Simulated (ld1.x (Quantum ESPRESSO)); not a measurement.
# A TM potential for Ac, from input to tests

Task: generate the file, and judge it by its errors in other configurations, its logarithmic derivatives, its ghosts and its cutoff.

The numbers are computed with ld1.x (Quantum ESPRESSO) 7.5 (PBE, scalar-relativistic, spin-unpolarised reference atom).

## Step 1: Settings

The settings as typed:

- element: actinium (Ac, Z = 89)
- type: norm-conserving Troullier–Martins (Kleinman–Bylander form)
- frozen core: [Rn]
- valence charge: 3
- reference configuration: 6d1 7s2 7p0
- partial waves: 7s (bound): rc 3.45 bohr; 7p (bound, empty): rc 4.20 bohr; 5f channel at -0.15 Ry: rc 4.50 bohr; 6d (bound): rc 3.45 bohr
- local potential: the d channel
- core correction: Bessel-smoothed model core inside 2.15 bohr

The outer shells as boxes (Hund's rule for the drawing; the calculation is spin-unpolarised):

```
[Rn] core
6d [↑ ][  ][  ][  ][  ]
7s [↑↓]
7p [  ][  ][  ]
```

An earlier all-electron run gives the scale for the radii.

All-electron outer shells of the reference configuration (PBE, scalar-relativistic, ld1.x):

```json
{"shell": "6s", "level (eV)": "-40.59", "outermost node (bohr)": "0.84", "outermost maximum (bohr)": "1.45"}
{"shell": "6p", "level (eV)": "-20.12", "outermost node (bohr)": "0.95", "outermost maximum (bohr)": "1.75"}
{"shell": "7s", "level (eV)": "-3.94", "outermost node (bohr)": "1.90", "outermost maximum (bohr)": "3.76"}
{"shell": "6d", "level (eV)": "-2.25", "outermost node (bohr)": "1.17", "outermost maximum (bohr)": "2.65"}
{"shell": "7p", "level (eV)": "-1.18", "outermost node (bohr)": "2.40", "outermost maximum (bohr)": "5.20"}
```

## Step 2: The generation run

The input, Ac.in:

```
 &input
   title='Ac', zed=89., rel=1, dft='PBE', iswitch=3,
   config='[Rn] 5f-2 6d1 7s2 7p0',
   nld=4, rlderiv=4.90, eminld=-2.0, emaxld=5.0, deld=0.02
 /
 &inputp
   pseudotype=2, tm=.true., lloc=2,
   nlcc=.true., new_core_ps=.true., rcore=2.15,
   file_pseudopw='Ac.UPF', file_wfcaegen='ae.wfc', file_wfcncgen='nc.wfc', file_beta='beta', file_chi='chi'
 /
4
7S  1  0   2.00   0.00  3.45  3.45  0.0
7P  2  1   0.00   0.00  4.20  4.20  0.0
5F  4  3  -2.00  -0.15  4.50  4.50  0.0
6D  3  2   1.00   0.00  3.45  3.45  0.0
 &test
   configts(1)='6d1 7s2 7p0'
 /
```

Command:

```console
ld1.x < Ac.in > Ac.out
```

Output in Ac.out (without the banner and most projector matrices):

```text
     Program LD1 v.7.5
     --------------------------- All-electron run ----------------------------

     Ac
     scalar relativistic calculation

     atomic number is 89.00
     dft =PBE   lsd =0 sic =0 latt =0  beta=0.20 tr2=1.0E-14
     Exchange-correlation= PBE
                           (   1   4   3   4   0   0   0)
     mesh =1289 r(mesh) = 100.62127 a.u. xmin = -7.00 dx = 0.01250
     1 Ry =  13.60569312 eV, c = 137.03599908

     n l     nl                  e(Ry)          e(Ha)          e(eV)
     1 0     1S 1( 2.00)     -7873.5173     -3936.7586   -107124.6601
     2 0     2S 1( 2.00)     -1453.4931      -726.7466    -19775.7817
     2 1     2P 1( 6.00)     -1219.9261      -609.9631    -16597.9405
     3 0     3S 1( 2.00)      -362.4540      -181.2270     -4931.4373
     3 1     3P 1( 6.00)      -297.0770      -148.5385     -4041.9378
     4 0     4S 1( 2.00)       -90.0625       -45.0313     -1225.3629
     4 1     4P 1( 6.00)       -68.6904       -34.3452      -934.5801
     3 2     3D 1(10.00)      -237.6221      -118.8111     -3233.0140
     5 0     5S 1( 2.00)       -19.3143        -9.6571      -262.7838
     5 1     5P 1( 6.00)       -12.8720        -6.4360      -175.1327
     4 2     4D 1(10.00)       -46.2487       -23.1244      -629.2460
     6 0     6S 1( 2.00)        -2.9832        -1.4916       -40.5879
     5 2     5D 1(10.00)        -5.8894        -2.9447       -80.1288
     4 3     4F 1(14.00)       -22.1056       -11.0528      -300.7615
     6 1     6P 1( 6.00)        -1.4789        -0.7394       -20.1211
     6 2     6D 1( 1.00)        -0.1655        -0.0828        -2.2521
     7 0     7S 1( 2.00)        -0.2899        -0.1450        -3.9448
     7 1     7P 1( 0.00)        -0.0870        -0.0435        -1.1843

     final scf error:  8.0E-15 reached in  30 iterations

     Etot =  -51407.762214 Ry,  -25703.881107 Ha, -699438.236826 eV

     Ekin =   59735.427838 Ry,   29867.713919 Ha,  812741.899737 eV
     Encl = -129524.662602 Ry,  -64762.331301 Ha,-1762272.811219 eV
     Eh   =   19271.067127 Ry,    9635.533563 Ha,  262196.225477 eV
     Exc  =    -889.594577 Ry,    -444.797289 Ha,  -12103.550820 eV

     normalization and overlap integrals

     s(1S/1S) =  1.000000  <r> =   0.0143  <r2> =    0.0003  r(max) =   0.0086
     s(2S/2S) =  1.000000  <r> =   0.0602  <r2> =    0.0043  r(max) =   0.0510
     s(2P/2P) =  1.000000  <r> =   0.0556  <r2> =    0.0038  r(max) =   0.0428
     s(3S/3S) =  1.000000  <r> =   0.1552  <r2> =    0.0276  r(max) =   0.1439
     s(3P/3P) =  1.000000  <r> =   0.1588  <r2> =    0.0293  r(max) =   0.1457
     s(4S/4S) =  1.000000  <r> =   0.3376  <r2> =    0.1286  r(max) =   0.3203
     s(4P/4P) =  1.000000  <r> =   0.3625  <r2> =    0.1492  r(max) =   0.3409
     s(3D/3D) =  1.000000  <r> =   0.1442  <r2> =    0.0243  r(max) =   0.1193
     s(5S/5S) =  1.000000  <r> =   0.7140  <r2> =    0.5696  r(max) =   0.6780
     s(5P/5P) =  1.000000  <r> =   0.8047  <r2> =    0.7266  r(max) =   0.7493
     s(4D/4D) =  1.000000  <r> =   0.3773  <r2> =    0.1639  r(max) =   0.3452
     s(6S/6S) =  1.000000  <r> =   1.5994  <r2> =    2.8576  r(max) =   1.4533
     s(5D/5D) =  1.000000  <r> =   0.9607  <r2> =    1.0495  r(max) =   0.8597
     s(4F/4F) =  1.000000  <r> =   0.3787  <r2> =    0.1688  r(max) =   0.3009
     s(6P/6P) =  1.000000  <r> =   1.9756  <r2> =    4.3956  r(max) =   1.7531
     s(6D/6D) =  1.000000  <r> =   3.5567  <r2> =   15.1206  r(max) =   2.6482
     s(7S/7S) =  1.000000  <r> =   4.3386  <r2> =   21.2421  r(max) =   3.7579
     s(7P/7P) =  1.000000  <r> =   6.3304  <r2> =   45.8454  r(max) =   5.2011

     ------------------------ End of All-electron run ------------------------

     --------------------- Generating NC pseudopotential ---------------------

      Generating local pot.: lloc=2, matching radius rcloc =   3.4500

      Computing core charge for nlcc:

       r > 2.17 : true rho core
      Core charge pseudized with two Bessel functions
      Integrated core pseudo-charge :  14.52

      Wfc   7S  rcut= 3.443  Using Troullier-Martins method

      Wfc   7P  rcut= 4.205  Using Troullier-Martins method

      Wfc   5F  rcut= 4.533  Using Troullier-Martins method

     ------------------- End of pseudopotential generation -------------------

     [... the all-electron block is printed once more ...]


     Computing logarithmic derivative in   4.91668
     Computing logarithmic derivative in   4.91668
     Computing the partial wave expansion
     R is outside the sphere for l=    0 j= 0.00
     R is outside the sphere for l=    1 j= 0.00
       no projector for channel:   2
     R is outside the sphere for l=    3 j= 0.00

     ---------------------- Testing the pseudopotential ----------------------

     Ac
     scalar relativistic calculation

     atomic number is 89.00   valence charge is  3.00
     dft =PBE   lsd =0 sic =0 latt =0  beta=0.20 tr2=1.0E-14
     mesh =1289 r(mesh) = 100.62127 xmin = -7.00 dx = 0.01250

     n l     nl             e AE (Ry)        e PS (Ry)    De AE-PS (Ry)
     3 2     6D   1( 1.00)       -0.16552       -0.16552        0.00000
     1 0     7S   1( 2.00)       -0.28994       -0.28994        0.00000
     2 1     7P   1( 0.00)       -0.08705       -0.08705       -0.00000

     eps = 2.5E-15  iter =  9

     Etot =  -51407.762214 Ry,  -25703.881107 Ha, -699438.236826 eV
     Etotps =   -18.918648 Ry,      -9.459324 Ha,    -257.401326 eV

     Ekin =       1.323219 Ry,       0.661610 Ha,      18.003313 eV
     Encl =      -5.086019 Ry,      -2.543010 Ha,     -69.198818 eV
     Ehrt =       1.982126 Ry,       0.991063 Ha,      26.968192 eV
     Ecxc =     -17.621074 Ry,      -8.810537 Ha,    -239.746931 eV
     (Ecc =     -16.348962 Ry,      -8.174481 Ha,    -222.438965 eV)
     Epseu=       0.483101 Ry,       0.241550 Ha,       6.572919 eV

     ---------------------- End of pseudopotential test ----------------------
```

Wall time 2.2 s (1 thread of Neoverse-V1, shared host). This counts the later configuration tests of the new file too.

All-electron and pseudo partial waves u(r) = r·R(r), from the program's wave files:

| r (bohr) | 6d AE | 6d PS | 7s AE | 7s PS |
| --- | --- | --- | --- | --- |
| 0.225 | 0.1189 | 0.0019 | -0.0978 | 0.0132 |
| 0.450 | -0.0154 | 0.0148 | 0.1035 | 0.0272 |
| 0.675 | -0.2404 | 0.0470 | 0.1299 | 0.0429 |
| 0.900 | -0.2055 | 0.1017 | -0.0888 | 0.0615 |
| 1.125 | -0.0386 | 0.1765 | -0.2440 | 0.0839 |
| 1.350 | 0.1475 | 0.2638 | -0.2653 | 0.1115 |
| 1.575 | 0.3051 | 0.3530 | -0.1883 | 0.1456 |
| 1.800 | 0.4217 | 0.4335 | -0.0623 | 0.1871 |
| 2.025 | 0.4991 | 0.4971 | 0.0763 | 0.2367 |
| 2.250 | 0.5445 | 0.5402 | 0.2058 | 0.2935 |
| 2.475 | 0.5656 | 0.5629 | 0.3157 | 0.3547 |
| 2.700 | 0.5696 | 0.5686 | 0.4027 | 0.4156 |
| 2.925 | 0.5619 | 0.5617 | 0.4675 | 0.4700 |
| 3.150 | 0.5464 | 0.5464 | 0.5122 | 0.5124 |
| 3.375 | 0.5260 | 0.5260 | 0.5399 | 0.5399 |
| 3.600 | 0.5025 | 0.5025 | 0.5536 | 0.5536 |
| 3.825 | 0.4772 | 0.4772 | 0.5557 | 0.5557 |
| 4.050 | 0.4508 | 0.4508 | 0.5487 | 0.5487 |
| 4.275 | 0.4241 | 0.4241 | 0.5343 | 0.5343 |
| 4.500 | 0.3974 | 0.3974 | 0.5145 | 0.5145 |
| 4.725 | 0.3710 | 0.3710 | 0.4907 | 0.4907 |
| 4.950 | 0.3453 | 0.3453 | 0.4641 | 0.4641 |
| 5.175 | 0.3204 | 0.3204 | 0.4359 | 0.4359 |
| 5.400 | 0.2966 | 0.2966 | 0.4069 | 0.4069 |
| 5.625 | 0.2741 | 0.2741 | 0.3779 | 0.3779 |
| 5.850 | 0.2528 | 0.2528 | 0.3494 | 0.3494 |

## Step 3: Configuration tests

The input, Ac.test.in:

```
 &input
   title='Ac', zed=89., rel=1, dft='PBE', iswitch=2,
   config='[Rn] 5f-2 6d1 7s2 7p0'
 /
 &test
   file_pseudo='Ac.UPF', nconf=8,
   configts(1)='6d1 7s2 7p0',
   configts(2)='6d1 7s1 7p0',
   configts(3)='6d1 7s0 7p0',
   configts(4)='6d1 7s1.5 7p0',
   configts(5)='6d1 7s0 7p2',
   configts(6)='6d0 7s2 7p0',
   configts(7)='6d0 7s2 7p1',
   configts(8)='6d1 7s1 7p1'
 /
```

Command:

```console
ld1.x < Ac.test.in > Ac.test.out
```

Ac.test.out, the pseudopotential blocks, each with the warnings that came before it:

```text
     ---------------------- Testing the pseudopotential ----------------------

     Ac
     scalar relativistic calculation

     atomic number is 89.00   valence charge is  3.00
     dft =PBE   lsd =0 sic =0 latt =0  beta=0.20 tr2=1.0E-14
     mesh =1289 r(mesh) = 100.62127 xmin = -7.00 dx = 0.01250

     n l     nl             e AE (Ry)        e PS (Ry)    De AE-PS (Ry)
     3 2     6D   1( 1.00)       -0.16552       -0.16552        0.00000
     1 0     7S   1( 2.00)       -0.28994       -0.28994        0.00000
     2 1     7P   1( 0.00)       -0.08705       -0.08705       -0.00000

     eps = 2.5E-15  iter =  9

     Etot =  -51407.762214 Ry,  -25703.881107 Ha, -699438.236826 eV
     Etotps =   -18.918648 Ry,      -9.459324 Ha,    -257.401326 eV

     Ekin =       1.323219 Ry,       0.661610 Ha,      18.003313 eV
     Encl =      -5.086019 Ry,      -2.543010 Ha,     -69.198818 eV
     Ehrt =       1.982126 Ry,       0.991063 Ha,      26.968192 eV
     Ecxc =     -17.621074 Ry,      -8.810537 Ha,    -239.746931 eV
     (Ecc =     -16.348962 Ry,      -8.174481 Ha,    -222.438965 eV)
     Epseu=       0.483101 Ry,       0.241550 Ha,       6.572919 eV

     ---------------------- End of pseudopotential test ----------------------

     ---------------------- Testing the pseudopotential ----------------------

     Ac
     [...]
     n l     nl             e AE (Ry)        e PS (Ry)    De AE-PS (Ry)
     3 2     6D   1( 1.00)       -0.54736       -0.55062        0.00327
     1 0     7S   1( 1.00)       -0.63738       -0.63962        0.00225
     2 1     7P   1( 0.00)       -0.37786       -0.39103        0.01316  !

     eps = 6.1E-15  iter =  7

     Etot =  -51407.302175 Ry,  -25703.651087 Ha, -699431.977668 eV
     Etotps =   -18.457483 Ry,      -9.228742 Ha,    -251.126856 eV
     dEtot_ae =       0.460040 Ry
     dEtot_ps =       0.461165 Ry,   Delta E=      -0.001125 Ry

     [...]
     ---------------------- End of pseudopotential test ----------------------

     Warning: n=1, l=0 expected 0 nodes, found 1
     Warning: n=2, l=1 expected 0 nodes, found 1
     ---------------------- Testing the pseudopotential ----------------------

     Ac
     [...]
     n l     nl             e AE (Ry)        e PS (Ry)    De AE-PS (Ry)
     3 2     6D   1( 1.00)       -0.98186       -0.99047        0.00861  !
     1 0     7S   1( 0.00)       -1.02311       -1.02311        0.00000
     2 1     7P   1( 0.00)       -0.70823       -0.85090        0.14267  !

     eps = 9.7E-15  iter =  6

     Etot =  -51406.475331 Ry,  -25703.237666 Ha, -699420.727891 eV
     Etotps =   -17.626585 Ry,      -8.813293 Ha,    -239.821910 eV
     dEtot_ae =       1.286883 Ry
     dEtot_ps =       1.292063 Ry,   Delta E=      -0.005180 Ry

     [...]
     ---------------------- End of pseudopotential test ----------------------

     ---------------------- Testing the pseudopotential ----------------------

     Ac
     [...]
     n l     nl             e AE (Ry)        e PS (Ry)    De AE-PS (Ry)
     3 2     6D   1( 1.00)       -0.34897       -0.35028        0.00132
     1 0     7S   1( 1.50)       -0.45845       -0.45938        0.00092
     2 1     7P   1( 0.00)       -0.22664       -0.22803        0.00139

     eps = 5.1E-15  iter =  7

     Etot =  -51407.575664 Ry,  -25703.787832 Ha, -699435.698682 eV
     Etotps =   -18.731827 Ry,      -9.365914 Ha,    -254.859492 eV
     dEtot_ae =       0.186550 Ry
     dEtot_ps =       0.186821 Ry,   Delta E=      -0.000271 Ry

     [...]
     ---------------------- End of pseudopotential test ----------------------

     ---------------------- Testing the pseudopotential ----------------------

     Ac
     [...]
     n l     nl             e AE (Ry)        e PS (Ry)    De AE-PS (Ry)
     3 2     6D   1( 1.00)       -0.29579       -0.27964       -0.01615  !
     1 0     7S   1( 0.00)       -0.39042       -0.37948       -0.01095  !
     2 1     7P   1( 2.00)       -0.16637       -0.16054       -0.00583  !

     eps = 6.6E-15  iter = 12

     Etot =  -51407.334222 Ry,  -25703.667111 Ha, -699432.413693 eV
     Etotps =   -18.492625 Ry,      -9.246312 Ha,    -251.604977 eV
     dEtot_ae =       0.427992 Ry
     dEtot_ps =       0.426024 Ry,   Delta E=       0.001969 Ry

     [...]
     ---------------------- End of pseudopotential test ----------------------

     BEWARE! Errors in PS-KS equations
     ---------------------- Testing the pseudopotential ----------------------

     Ac
     [...]
     n l     nl             e AE (Ry)        e PS (Ry)    De AE-PS (Ry)
     3 2     6D   1( 0.00)       -0.60395       -0.71115        0.10721  !
     1 0     7S   1( 2.00)       -0.68132       -0.75163        0.07031  !
     2 1     7P   1( 0.00)       -0.40755       -0.40755        0.00000

     eps = 6.3E-24  iter =  4

     Etot =  -51407.385672 Ry,  -25703.692836 Ha, -699433.113714 eV
     Etotps =   -17.852217 Ry,      -8.926108 Ha,    -242.891782 eV
     dEtot_ae =       0.376542 Ry
     dEtot_ps =       1.066432 Ry,   Delta E=      -0.689890 Ry

     [...]
     ---------------------- End of pseudopotential test ----------------------

     BEWARE! Errors in PS-KS equations
     ---------------------- Testing the pseudopotential ----------------------

     Ac
     [...]
     n l     nl             e AE (Ry)        e PS (Ry)    De AE-PS (Ry)
     3 2     6D   1( 0.00)       -0.27350       -0.26450       -0.00900  !
     1 0     7S   1( 2.00)       -0.37223       -0.25726       -0.11497  !
     2 1     7P   1( 1.00)       -0.14244       -0.05591       -0.08654  !

     eps = 9.4E-15  iter = 12

     Etot =  -51407.657733 Ry,  -25703.828866 Ha, -699436.815285 eV
     Etotps =   -16.919389 Ry,      -8.459694 Ha,    -230.200014 eV
     dEtot_ae =       0.104481 Ry
     dEtot_ps =       1.999260 Ry,   Delta E=      -1.894778 Ry

     [...]
     ---------------------- End of pseudopotential test ----------------------

     ---------------------- Testing the pseudopotential ----------------------

     Ac
     [...]
     n l     nl             e AE (Ry)        e PS (Ry)    De AE-PS (Ry)
     3 2     6D   1( 1.00)       -0.23470       -0.23321       -0.00149
     1 0     7S   1( 1.00)       -0.34470       -0.34306       -0.00165
     2 1     7P   1( 1.00)       -0.13029       -0.12882       -0.00147

     eps = 6.5E-16  iter = 12

     Etot =  -51407.553484 Ry,  -25703.776742 Ha, -699435.396902 eV
     Etotps =   -18.709601 Ry,      -9.354800 Ha,    -254.557085 eV
     dEtot_ae =       0.208731 Ry
     dEtot_ps =       0.209048 Ry,   Delta E=      -0.000317 Ry

     [...]
     ---------------------- End of pseudopotential test ----------------------
```

2 tests gave no usable energy difference (6d0 7s2 7p0; 6d0 7s2 7p1).

Energies count from the reference configuration 6d1 7s2 7p0; the error is all-electron less pseudo. A star marks tests that logged a warning.

| valence configuration | charge | ΔE all-electron (eV) | error AE − PS (meV) |
| --- | --- | --- | --- |
| 6d1 7s1 7p0 | +1 | 6.259 | -15 |
| 6d1 7s0 7p0 * | +2 | 17.509 | -70 |
| 6d1 7s1.5 7p0 | +0.5 | 2.538 | -3.7 |
| 6d1 7s0 7p2 | 0 | 5.823 | +27 |
| 6d1 7s1 7p1 | 0 | 2.840 | -4.3 |

## Step 4: Does it scatter like the atom?

Taken from the files of the generation run. The phase is arctan(r·u′/u) with u = r·R, unwrapped, with energies in Ry. A pole is an energy at which the radial function vanishes at the test radius. The pseudo phase is shifted by a multiple of π to meet the all-electron one at the reference energy. Levels narrower than the energy grid can be missing from the poles. The last column is the largest difference on the grid between −1 and +1 Ry.

```tsv
channel	radius (bohr)	reference (Ry)	poles AE	poles PS	window around the reference with phases within 0.05 rad (Ry)	largest difference near zero (rad)
s	4.92	-0.29	0.10, 2.58	-0.59, 0.11, 2.28, 4.72	-0.5 to 1.1	3.133
p	4.92	-0.09	-1.47, 0.74, 3.48	0.08, 0.88, 3.21	-1.4 to 0.0	3.101
d	4.92	-0.17	-0.01, 1.85, 4.90	-0.01, 1.79, 4.56	below 0.7	0.066
f	4.92	-0.15	0.04, 1.39, 3.69	0.06, 1.87	below -0.1	0.791
```

Phases (rad) along the scan:

| E (Ry) | s AE | s PS | p AE | p PS |
| --- | --- | --- | --- | --- |
| -2.00 | 1.409 | 4.550 | 1.412 | -1.727 |
| -1.52 | 1.375 | 4.516 | 1.323 | -1.755 |
| -1.04 | 1.304 | 4.443 | -1.795 | -1.805 |
| -0.56 | 0.955 | 1.022 | -1.919 | -1.931 |
| -0.08 | -1.439 | -1.436 | -2.896 | -2.897 |
| 0.40 | -1.690 | -1.685 | -4.564 | -7.641 |
| 0.88 | -1.968 | -1.965 | -4.753 | -7.854 |
| 1.36 | -4.087 | -4.192 | -4.891 | -7.971 |
| 1.84 | -4.575 | -4.613 | -5.488 | -8.290 |
| 2.32 | -4.678 | -4.719 | -7.563 | -10.683 |
| 2.80 | -4.737 | -4.818 | -7.763 | -10.927 |
| 3.28 | -4.796 | -5.350 | -7.833 | -11.005 |
| 3.76 | -4.907 | -7.668 | -7.880 | -11.072 |
| 4.24 | -5.754 | -7.801 | -7.931 | -11.213 |
| 4.72 | -7.608 | -7.854 | -8.027 | -13.200 |

## Step 5: Cutoff and ghost test in a Bessel basis

A separate test, outside the generator: the pseudo-atom's Hamiltonian at the reference potential is diagonalised in spherical Bessel functions j_l(qr) that vanish at 20 bohr, with q² up to the cutoff.

All-electron valence levels (Ry): 7s -0.2899, 7p -0.0871, 6d -0.1655. The lowest levels of each channel (Ry) by cutoff; the last column sums, over occupied levels, occupation times the distance from the level at 400 Ry. A positive value at high cutoff is not a bound level.

| cutoff (Ry) | s #1 | s #2 | p #1 | f #1 | d #1 | Σ f·Δε (mRy) |
| --- | --- | --- | --- | --- | --- | --- |
| 8 | -0.5967 | -0.2897 | -0.0869 | 0.0865 | -0.1648 | 1.1 |
| 10 | -0.5979 | -0.2898 | -0.0869 | 0.0816 | -0.1655 | 0.4 |
| 12 | -0.5985 | -0.2898 | -0.0870 | 0.0507 | -0.1655 | 0.2 |
| 15 | -0.5994 | -0.2899 | -0.0870 | 0.0190 | -0.1655 | 0.1 |
| 400 | -0.5998 | -0.2899 | -0.0870 | 0.0132 | -0.1655 | 0.0 |

The sum stays within 10 mRy from 8 Ry and within 1 mRy from 10 Ry. The sum leaves out empty levels, which can need more. Ghost test: ghost state, bound below the all-electron valence or empty levels of the same l: s at -8.2 eV.

## Step 6: Results

```
                                                quantity                                                                        value
               cutoffs for 10 and 1 mRy, occupied levels                                                               8 Ry and 10 Ry
                                            bound ghosts                                                                s at -8.16 eV
                            largest test error (AE − PS)  -70 meV, for 6d1 7s0 7p0 (one of 3 tests with a warning) (2 tests unsolved)
largest phase difference near zero energy, channels read                                                                    3.133 rad
```

In words: A bound ghost (s) makes it unfit for use: electrons can fall into a state that the atom doesn't have. By total energies transferability is fair where solved: the largest error is 70 meV on 17.5 eV, for 6d1 7s0 7p0. Of the tests 2 gave no usable energy difference, which is a warning in itself. The potential is soft on the atom at that tolerance: the looser tolerance needs 8 Ry. A step near π is an extra or missing state, not a misfit of shape. The pseudo curves have poles with no partner nearby in the atom's: s at -0.59 Ry, p at 0.08 Ry. At positive energy that is a spurious or a displaced resonance.
